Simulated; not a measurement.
# An O vacancy in antifluorite Li2O, 95 atoms, charge 0

Wanted: path and barrier of the jump (PBEsol and HSE06).

Method: density functional theory, PAW datasets, plane waves.

## Step 1: The starting cell

95 atoms (64 Li, 31 O); a = 9.160 Å, b = 9.160 Å, c = 9.160 Å, α = 90.00°, β = 90.00°, γ = 90.00°. All atoms were shaken off their sites by about 0.02 Å along each axis. Defect site 1: (0.500, 0.500, 0.500).

The runs, in order: (2) PBEsol relaxation at the single k point (¼, ¼, ¼), on 1 × NVIDIA GB200 with 8 threads of Arm Neoverse-V2; (3) HSE06 single point at the single k point (¼, ¼, ¼), on 1 × NVIDIA GB200 with 8 threads of Arm Neoverse-V2; (4) PBEsol band at the single k point (¼, ¼, ¼), on 1 × NVIDIA GB200 with 8 threads of Arm Neoverse-V2; (5) HSE06 single point at the single k point (¼, ¼, ¼), on 1 × NVIDIA GB200 with 8 threads of Arm Neoverse-V2.

## Step 2: Relaxing the atoms with PBEsol

The input, in.yaml:

```yaml
crystal:
  lattice:
    - [9.159774, 0.000000, 0.000000]
    - [0.000000, 9.159774, 0.000000]
    - [0.000000, 0.000000, 9.159774]
  atoms:
    - { symbol: Li, position: [0.377177, 0.124422, 0.123547] }
    - { symbol: Li, position: [0.374903, 0.124121, 0.624548] }
    - { symbol: Li, position: [0.377933, 0.629441, 0.124321] }
    - { symbol: Li, position: [0.375329, 0.629147, 0.622739] }
    - { symbol: Li, position: [0.873640, 0.128582, 0.120671] }
    - { symbol: Li, position: [0.874712, 0.124806, 0.627954] }
    - { symbol: Li, position: [0.873214, 0.625555, 0.125375] }
    - { symbol: Li, position: [0.873249, 0.629461, 0.623351] }
    - { symbol: Li, position: [0.123858, 0.376120, 0.123203] }
    - { symbol: Li, position: [0.125767, 0.377184, 0.625201] }
    - { symbol: Li, position: [0.124347, 0.877673, 0.123940] }
    - { symbol: Li, position: [0.124656, 0.869255, 0.621992] }
    - { symbol: Li, position: [0.621820, 0.374759, 0.123602] }
    - { symbol: Li, position: [0.623785, 0.375464, 0.627017] }
    - { symbol: Li, position: [0.624080, 0.875058, 0.121794] }
    - { symbol: Li, position: [0.624553, 0.872874, 0.623372] }
    - { symbol: Li, position: [0.125300, 0.124120, 0.376444] }
    - { symbol: Li, position: [0.125944, 0.126738, 0.874426] }
    - { symbol: Li, position: [0.125733, 0.624899, 0.371741] }
    - { symbol: Li, position: [0.128211, 0.619686, 0.877108] }
    - { symbol: Li, position: [0.622977, 0.128748, 0.374681] }
    - { symbol: Li, position: [0.624088, 0.126423, 0.875077] }
    - { symbol: Li, position: [0.628433, 0.622105, 0.376319] }
    - { symbol: Li, position: [0.622081, 0.623059, 0.878021] }
    - { symbol: Li, position: [0.121252, 0.124946, 0.123341] }
    - { symbol: Li, position: [0.124673, 0.124427, 0.623116] }
    - { symbol: Li, position: [0.122805, 0.627169, 0.128361] }
    - { symbol: Li, position: [0.125221, 0.625586, 0.624715] }
    - { symbol: Li, position: [0.628593, 0.127067, 0.123586] }
    - { symbol: Li, position: [0.625506, 0.124728, 0.623848] }
    - { symbol: Li, position: [0.623689, 0.623839, 0.123896] }
    - { symbol: Li, position: [0.626434, 0.624515, 0.626258] }
    - { symbol: Li, position: [0.374545, 0.375550, 0.373498] }
    - { symbol: Li, position: [0.372355, 0.373916, 0.872984] }
    - { symbol: Li, position: [0.373271, 0.877178, 0.376413] }
    - { symbol: Li, position: [0.374901, 0.872328, 0.874989] }
    - { symbol: Li, position: [0.871467, 0.374207, 0.375245] }
    - { symbol: Li, position: [0.874090, 0.376329, 0.874468] }
    - { symbol: Li, position: [0.876275, 0.877595, 0.373684] }
    - { symbol: Li, position: [0.873998, 0.875788, 0.879423] }
    - { symbol: Li, position: [0.375005, 0.374956, 0.125090] }
    - { symbol: Li, position: [0.374254, 0.375434, 0.625535] }
    - { symbol: Li, position: [0.378016, 0.875160, 0.127350] }
    - { symbol: Li, position: [0.374076, 0.874492, 0.624086] }
    - { symbol: Li, position: [0.875292, 0.375250, 0.124566] }
    - { symbol: Li, position: [0.877989, 0.370694, 0.621797] }
    - { symbol: Li, position: [0.871870, 0.874498, 0.125038] }
    - { symbol: Li, position: [0.875107, 0.877197, 0.624413] }
    - { symbol: Li, position: [0.372564, 0.124009, 0.376775] }
    - { symbol: Li, position: [0.374278, 0.123165, 0.873716] }
    - { symbol: Li, position: [0.372935, 0.623805, 0.372581] }
    - { symbol: Li, position: [0.374805, 0.627871, 0.875966] }
    - { symbol: Li, position: [0.875628, 0.127595, 0.372254] }
    - { symbol: Li, position: [0.874172, 0.128632, 0.879928] }
    - { symbol: Li, position: [0.875028, 0.623097, 0.372717] }
    - { symbol: Li, position: [0.873000, 0.625504, 0.872975] }
    - { symbol: Li, position: [0.127032, 0.371841, 0.376197] }
    - { symbol: Li, position: [0.128202, 0.372537, 0.873962] }
    - { symbol: Li, position: [0.124584, 0.874422, 0.373685] }
    - { symbol: Li, position: [0.123359, 0.876611, 0.876446] }
    - { symbol: Li, position: [0.621952, 0.373132, 0.374016] }
    - { symbol: Li, position: [0.627659, 0.376599, 0.875348] }
    - { symbol: Li, position: [0.624565, 0.875523, 0.377770] }
    - { symbol: Li, position: [0.628192, 0.874162, 0.878861] }
    - { symbol: O, position: [0.999185, 0.000949, 0.000811] }
    - { symbol: O, position: [0.996468, 0.000917, 0.498962] }
    - { symbol: O, position: [0.001751, 0.501263, 0.000098] }
    - { symbol: O, position: [0.999774, 0.498706, 0.502549] }
    - { symbol: O, position: [0.501108, 0.997461, 0.997251] }
    - { symbol: O, position: [0.500344, 0.998948, 0.503150] }
    - { symbol: O, position: [0.503307, 0.497150, 0.998058] }
    - { symbol: O, position: [0.249651, 0.248562, 0.997304] }
    - { symbol: O, position: [0.252577, 0.250466, 0.499825] }
    - { symbol: O, position: [0.249562, 0.750289, 0.001599] }
    - { symbol: O, position: [0.246934, 0.749842, 0.503136] }
    - { symbol: O, position: [0.748589, 0.248898, 0.999455] }
    - { symbol: O, position: [0.746827, 0.252313, 0.502862] }
    - { symbol: O, position: [0.749724, 0.746763, 0.997050] }
    - { symbol: O, position: [0.753051, 0.749884, 0.498652] }
    - { symbol: O, position: [0.250361, 0.002783, 0.250865] }
    - { symbol: O, position: [0.250329, 0.000480, 0.751637] }
    - { symbol: O, position: [0.250630, 0.501731, 0.251282] }
    - { symbol: O, position: [0.249962, 0.500626, 0.750709] }
    - { symbol: O, position: [0.749453, 0.000791, 0.252500] }
    - { symbol: O, position: [0.748693, 0.996062, 0.748375] }
    - { symbol: O, position: [0.749936, 0.498327, 0.245731] }
    - { symbol: O, position: [0.749900, 0.501921, 0.749637] }
    - { symbol: O, position: [0.001468, 0.250269, 0.250678] }
    - { symbol: O, position: [0.999688, 0.253671, 0.751952] }
    - { symbol: O, position: [0.001219, 0.752241, 0.252021] }
    - { symbol: O, position: [0.999062, 0.749883, 0.750071] }
    - { symbol: O, position: [0.501359, 0.251428, 0.250811] }
    - { symbol: O, position: [0.500470, 0.243298, 0.749028] }
    - { symbol: O, position: [0.502742, 0.751263, 0.252198] }
    - { symbol: O, position: [0.498444, 0.750030, 0.751137] }
  symmetry: { detect: false }
kpoints:
  mp_grid: { grid: [1, 1, 1], shift: [0.25, 0.25, 0.25] }
hamiltonian:
  xc: pbesol
scf:
  occupations: { method: fermi_dirac, width: 0.01 }
relax:
  f_tol: 0.03
  max_steps: 80
  escape_saddle: false
  adjacent_minimum: "off"
output:
  forces: true
  eigenvalues: true
  populations: true
```

Launch:

```bash
$ dft run in.yaml --threads 8 --pin off --max-ram 118750MiB --runs-dir r --events-out ev --progress --plain --backend cuda --devices 0, --max-vram 170GiB
```

From the report of the run (the log itself wasn't saved):

| item | value |
| --- | --- |
| plane waves | 15155 |
| k points | 1 |
| bands | 284 |
| electrons | 378 |
| SCF iterations of the last step | 7 |
| free energy (eV) | -30471.2050 |
| E at zero smearing (eV) | -30471.2050 |
| Fermi energy (eV) | 6.953 |
| largest force (eV/Å) | 0.015 on atom 23 |

Run time: 2.7 s. Hardware: 1 × NVIDIA GB200 with 8 threads of Arm Neoverse-V2, shared host; peak host memory 1.8 GiB.

Step by step:

| accepted step | energy change (eV) | largest force component (eV/Å) | SCF cycles |
| --- | --- | --- | --- |
| 1 | 0.000 | 0.564 | 6 |
| 2 | -0.335 | 0.304 | 6 |
| 3 | -0.474 | 0.012 | 6 |
| 4 | -0.474 | 0.012 | 7 |

Largest shifts, less the median shift:

| atom | shift (Å) | dx | dy | dz |
| --- | --- | --- | --- | --- |
| Li23 | 0.092 | 0.010 | 0.071 | -0.057 |
| Li61 | 0.083 | 0.068 | -0.027 | -0.037 |
| Li4 | 0.079 | -0.050 | 0.008 | 0.061 |
| Li14 | 0.076 | 0.053 | -0.049 | 0.024 |
| Li33 | 0.073 | -0.044 | -0.049 | -0.033 |
| Li42 | 0.072 | -0.039 | -0.047 | 0.037 |
| Li51 | 0.068 | -0.028 | 0.056 | -0.026 |
| Li32 | 0.065 | 0.029 | 0.049 | 0.032 |

The shell about the vacant site (Å):

| atom | before (Å) | after (Å) | own shift (Å) |
| --- | --- | --- | --- |
| Li61 | 1.982 | 2.058 | 0.083 |
| Li23 | 1.979 | 2.059 | 0.091 |
| Li42 | 1.988 | 2.059 | 0.072 |
| Li14 | 1.985 | 2.060 | 0.078 |
| Li32 | 1.995 | 2.060 | 0.067 |
| Li4 | 1.992 | 2.060 | 0.080 |
| Li33 | 1.991 | 2.061 | 0.071 |
| Li51 | 2.001 | 2.062 | 0.067 |

Top filled level 5.596 eV, lowest empty level 8.316 eV: 2.72 eV apart at the single k point (¼, ¼, ¼).

## Step 3: HSE06 single point

The input, in.yaml:

```yaml
crystal:
  lattice:
    - [9.159774, 0.000000, 0.000000]
    - [0.000000, 9.159774, 0.000000]
    - [0.000000, 0.000000, 9.159774]
  atoms:
    - { symbol: Li, position: [0.374975, 0.124826, 0.124668] }
    - { symbol: Li, position: [0.375079, 0.124258, 0.624718] }
    - { symbol: Li, position: [0.375081, 0.624915, 0.123852] }
    - { symbol: Li, position: [0.370036, 0.630021, 0.629600] }
    - { symbol: Li, position: [0.874909, 0.125124, 0.124918] }
    - { symbol: Li, position: [0.875102, 0.124827, 0.625015] }
    - { symbol: Li, position: [0.875068, 0.625128, 0.124587] }
    - { symbol: Li, position: [0.875710, 0.624900, 0.624622] }
    - { symbol: Li, position: [0.124534, 0.375230, 0.124680] }
    - { symbol: Li, position: [0.124109, 0.375234, 0.624769] }
    - { symbol: Li, position: [0.124809, 0.875193, 0.124769] }
    - { symbol: Li, position: [0.124551, 0.875244, 0.624785] }
    - { symbol: Li, position: [0.624535, 0.375266, 0.124094] }
    - { symbol: Li, position: [0.629767, 0.370175, 0.629891] }
    - { symbol: Li, position: [0.624837, 0.875354, 0.124677] }
    - { symbol: Li, position: [0.624619, 0.875814, 0.624742] }
    - { symbol: Li, position: [0.124549, 0.124582, 0.374936] }
    - { symbol: Li, position: [0.124819, 0.124883, 0.874803] }
    - { symbol: Li, position: [0.124043, 0.624655, 0.375215] }
    - { symbol: Li, position: [0.124556, 0.624881, 0.875293] }
    - { symbol: Li, position: [0.624561, 0.124175, 0.375018] }
    - { symbol: Li, position: [0.624865, 0.124924, 0.875032] }
    - { symbol: Li, position: [0.629726, 0.629886, 0.370338] }
    - { symbol: Li, position: [0.624557, 0.624977, 0.876022] }
    - { symbol: Li, position: [0.124957, 0.125265, 0.124914] }
    - { symbol: Li, position: [0.124605, 0.124769, 0.624851] }
    - { symbol: Li, position: [0.124583, 0.625236, 0.124810] }
    - { symbol: Li, position: [0.124025, 0.624819, 0.624845] }
    - { symbol: Li, position: [0.624932, 0.124886, 0.124525] }
    - { symbol: Li, position: [0.624673, 0.124153, 0.624598] }
    - { symbol: Li, position: [0.624625, 0.624887, 0.124349] }
    - { symbol: Li, position: [0.629729, 0.629849, 0.629979] }
    - { symbol: Li, position: [0.369952, 0.370251, 0.370086] }
    - { symbol: Li, position: [0.375194, 0.375239, 0.875782] }
    - { symbol: Li, position: [0.375058, 0.875871, 0.375300] }
    - { symbol: Li, position: [0.375005, 0.875292, 0.875343] }
    - { symbol: Li, position: [0.875569, 0.375396, 0.375093] }
    - { symbol: Li, position: [0.875234, 0.375256, 0.875132] }
    - { symbol: Li, position: [0.875111, 0.875443, 0.375116] }
    - { symbol: Li, position: [0.874949, 0.875165, 0.875051] }
    - { symbol: Li, position: [0.374985, 0.375352, 0.124105] }
    - { symbol: Li, position: [0.370117, 0.370313, 0.629803] }
    - { symbol: Li, position: [0.374835, 0.875409, 0.124869] }
    - { symbol: Li, position: [0.375037, 0.876058, 0.624889] }
    - { symbol: Li, position: [0.875035, 0.375099, 0.124656] }
    - { symbol: Li, position: [0.875834, 0.375292, 0.624650] }
    - { symbol: Li, position: [0.874776, 0.875107, 0.125125] }
    - { symbol: Li, position: [0.875109, 0.875392, 0.625051] }
    - { symbol: Li, position: [0.374991, 0.124215, 0.375171] }
    - { symbol: Li, position: [0.374803, 0.124795, 0.875238] }
    - { symbol: Li, position: [0.370007, 0.629895, 0.369923] }
    - { symbol: Li, position: [0.375023, 0.624864, 0.875654] }
    - { symbol: Li, position: [0.875076, 0.124995, 0.374899] }
    - { symbol: Li, position: [0.874850, 0.125283, 0.874970] }
    - { symbol: Li, position: [0.875781, 0.624985, 0.375040] }
    - { symbol: Li, position: [0.875065, 0.625230, 0.875136] }
    - { symbol: Li, position: [0.123892, 0.375066, 0.375180] }
    - { symbol: Li, position: [0.124755, 0.374880, 0.875249] }
    - { symbol: Li, position: [0.124603, 0.875171, 0.374768] }
    - { symbol: Li, position: [0.125007, 0.874927, 0.874788] }
    - { symbol: Li, position: [0.629585, 0.370204, 0.370156] }
    - { symbol: Li, position: [0.624799, 0.375423, 0.875875] }
    - { symbol: Li, position: [0.624645, 0.875962, 0.375187] }
    - { symbol: Li, position: [0.625000, 0.875433, 0.875238] }
    - { symbol: O, position: [0.999873, 0.000117, 0.999915] }
    - { symbol: O, position: [0.999832, 0.000074, 0.499926] }
    - { symbol: O, position: [0.999861, 0.500125, 0.999947] }
    - { symbol: O, position: [0.999868, 0.500067, 0.499956] }
    - { symbol: O, position: [0.499892, 0.000090, 0.999929] }
    - { symbol: O, position: [0.499851, 0.000062, 0.499970] }
    - { symbol: O, position: [0.499865, 0.500079, 0.999934] }
    - { symbol: O, position: [0.249849, 0.250033, 0.999914] }
    - { symbol: O, position: [0.248505, 0.248675, 0.499942] }
    - { symbol: O, position: [0.249855, 0.750123, 0.999951] }
    - { symbol: O, position: [0.248488, 0.751404, 0.499944] }
    - { symbol: O, position: [0.749893, 0.250120, 0.999915] }
    - { symbol: O, position: [0.751182, 0.248734, 0.499950] }
    - { symbol: O, position: [0.749883, 0.750135, 0.999987] }
    - { symbol: O, position: [0.751247, 0.751456, 0.499968] }
    - { symbol: O, position: [0.249828, 0.000082, 0.249908] }
    - { symbol: O, position: [0.249828, 0.000029, 0.749956] }
    - { symbol: O, position: [0.248472, 0.500070, 0.248560] }
    - { symbol: O, position: [0.248560, 0.500064, 0.751289] }
    - { symbol: O, position: [0.749862, 0.000136, 0.249923] }
    - { symbol: O, position: [0.749907, 0.000089, 0.749976] }
    - { symbol: O, position: [0.751176, 0.500095, 0.248595] }
    - { symbol: O, position: [0.751241, 0.500131, 0.751307] }
    - { symbol: O, position: [0.999848, 0.250064, 0.249891] }
    - { symbol: O, position: [0.999894, 0.250068, 0.749972] }
    - { symbol: O, position: [0.999845, 0.750135, 0.249926] }
    - { symbol: O, position: [0.999875, 0.750083, 0.749987] }
    - { symbol: O, position: [0.499831, 0.248739, 0.248565] }
    - { symbol: O, position: [0.499891, 0.248719, 0.751285] }
    - { symbol: O, position: [0.499883, 0.751431, 0.248649] }
    - { symbol: O, position: [0.499905, 0.751442, 0.751359] }
  symmetry: { detect: false }
kpoints:
  mp_grid: { grid: [1, 1, 1], shift: [0.25, 0.25, 0.25] }
hamiltonian:
  xc: hse06
scf:
  occupations: { method: fermi_dirac, width: 0.01 }
output:
  forces: true
  eigenvalues: true
  populations: true
  eigenstates: { kpoints: [[0.25, 0.25, 0.25]], e_range: [-6.0, 6.0], localisation: true }
```

Launch:

```bash
$ dft run in.yaml --threads 8 --pin off --max-ram 118750MiB --runs-dir r --events-out ev --progress --plain --backend cuda --devices 0, --max-vram 170GiB
```

Only the run's report was kept, not its log:

| item | value |
| --- | --- |
| plane waves | 15155 |
| k points | 1 |
| bands | 284 |
| electrons | 378 |
| SCF iterations | 14 |
| outer exchange loops | 2 |
| free energy (eV) | -30782.9851 |
| E at zero smearing (eV) | -30782.9851 |
| Fermi energy (eV) | 7.077 |
| largest force (eV/Å) | 0.017 on atom 23 |

Wall time 11 s (1 × NVIDIA GB200 with 8 threads of Arm Neoverse-V2, shared host); peak host memory 2.9 GiB.

Top filled level 5.211 eV, lowest empty level 8.949 eV: 3.74 eV apart at the single k point (¼, ¼, ¼).

The states next to the gap (eigenstates.tsv), from the top filled level:

| level (eV) | spin | filling | atoms sharing it | main element | its share | largest atom |
| --- | --- | --- | --- | --- | --- | --- |
| 0.00 | both | 2.00 | 11.4 | Li | 0.88 | Li4 (0.10) |
| 3.74 | both | 0.00 | 71.1 | Li | 0.80 | – |
| 3.74 | both | 0.00 | 71.2 | Li | 0.80 | – |
| 3.80 | both | 0.00 | 70.2 | Li | 0.80 | – |
| 3.98 | both | 0.00 | 53.8 | Li | 0.78 | – |
| 4.23 | both | 0.00 | 44.1 | Li | 0.78 | – |
| 4.24 | both | 0.00 | 44.0 | Li | 0.78 | – |
| 4.31 | both | 0.00 | 75.0 | Li | 0.75 | – |

The largest force by HSE06 is only 0.02 eV/Å (on Li23), so the positions lie close to this level's own in this cell.

## Step 4: Elastic band between the two sites

The input, in.yaml:

```yaml
crystal:
  lattice:
    - [9.159774, 0.000000, 0.000000]
    - [0.000000, 9.159774, 0.000000]
    - [0.000000, 0.000000, 9.159774]
  atoms:
    - { symbol: Li, position: [0.374975, 0.124826, 0.124668] }
    - { symbol: Li, position: [0.375079, 0.124258, 0.624718] }
    - { symbol: Li, position: [0.375081, 0.624915, 0.123852] }
    - { symbol: Li, position: [0.370036, 0.630021, 0.629600] }
    # ... 9 atom lines left out here ...
    - { symbol: Li, position: [0.629767, 0.370175, 0.629891] }
    # ... 8 atom lines left out here ...
    - { symbol: Li, position: [0.629726, 0.629886, 0.370338] }
    # ... 8 atom lines left out here ...
    - { symbol: Li, position: [0.629729, 0.629849, 0.629979] }
    - { symbol: Li, position: [0.369952, 0.370251, 0.370086] }
    # ... 8 atom lines left out here ...
    - { symbol: Li, position: [0.370117, 0.370313, 0.629803] }
    # ... 8 atom lines left out here ...
    - { symbol: Li, position: [0.370007, 0.629895, 0.369923] }
    # ... 9 atom lines left out here ...
    - { symbol: Li, position: [0.629585, 0.370204, 0.370156] }
    # ... 15 atom lines left out here ...
    - { symbol: O, position: [0.751182, 0.248734, 0.499950] }
    # ... 18 atom lines left out here ...
  symmetry: { detect: false }
kpoints:
  mp_grid: { grid: [1, 1, 1], shift: [0.25, 0.25, 0.25] }
hamiltonian:
  xc: pbesol
scf:
  occupations: { method: fermi_dirac, width: 0.01 }
neb:
  images: 5
  f_tol: 0.06
  max_iterations: 90
  relax_end_points: true
  final_atoms:
    - { symbol: Li, position: [0.374975, 0.124826, 0.124668] }
    - { symbol: Li, position: [0.375079, 0.124258, 0.624718] }
    - { symbol: Li, position: [0.375081, 0.624915, 0.123852] }
    - { symbol: Li, position: [0.370036, 0.630021, 0.629600] }
    # ... 9 atom lines left out here ...
    - { symbol: Li, position: [0.629767, 0.370175, 0.629891] }
    # ... 8 atom lines left out here ...
    - { symbol: Li, position: [0.629726, 0.629886, 0.370338] }
    # ... 8 atom lines left out here ...
    - { symbol: Li, position: [0.629729, 0.629849, 0.629979] }
    - { symbol: Li, position: [0.369952, 0.370251, 0.370086] }
    # ... 8 atom lines left out here ...
    - { symbol: Li, position: [0.370117, 0.370313, 0.629803] }
    # ... 8 atom lines left out here ...
    - { symbol: Li, position: [0.370007, 0.629895, 0.369923] }
    # ... 9 atom lines left out here ...
    - { symbol: Li, position: [0.629585, 0.370204, 0.370156] }
    # ... 15 atom lines left out here ...
    - { symbol: O, position: [0.500000, 0.500000, 0.500000] }
    # ... 18 atom lines left out here ...
```

Launch:

```bash
$ dft run in.yaml --threads 8 --pin off --max-ram 118750MiB --runs-dir r --events-out ev --progress --plain --backend cuda --devices 0, --max-vram 170GiB
```

From the report of the run (the log itself wasn't saved):

| item | value |
| --- | --- |
| plane waves | 15155 |
| k points | 1 |
| bands | 284 |
| electrons | 378 |
| SCF iterations of the last step | 6 |
| free energy (eV) | -30467.1192 |
| E at zero smearing (eV) | -30467.1192 |
| Fermi energy (eV) | 6.579 |
| largest force (eV/Å) | 0.034 on atom 77 |

Wall time 27 s (1 × NVIDIA GB200 with 8 threads of Arm Neoverse-V2, shared host); peak host memory 2.3 GiB.

The converged band, image by image:

| image | path (Å) | energy (eV) | O77: x | y | z (Å) |
| --- | --- | --- | --- | --- | --- |
| 0 | 0.00 | 0.000 | 6.881 | 2.278 | 4.579 |
| 1 | 0.77 | 0.698 | 6.702 | 2.594 | 4.595 |
| 2 | 1.53 | 2.791 | 6.434 | 3.181 | 4.601 |
| 3 | 2.30 | 4.086 | 6.083 | 3.796 | 4.578 |
| 4 | 3.07 | 2.794 | 5.471 | 4.146 | 4.556 |
| 5 | 3.84 | 0.698 | 4.883 | 4.415 | 4.563 |
| 6 | 4.61 | 0.000 | 4.566 | 4.594 | 4.579 |

At the highest image the nearest atoms to O77 are Li14 at 1.68 Å, Li61 at 1.68 Å, Li46 at 1.89 Å, Li23 at 1.89 Å, Li32 at 2.31 Å.

The barrier read from these images is 4.09 eV, at the single k point (¼, ¼, ¼) in a cell of 95 atoms; the order of the top was left open.

(Part 1 of 2 ends here.)
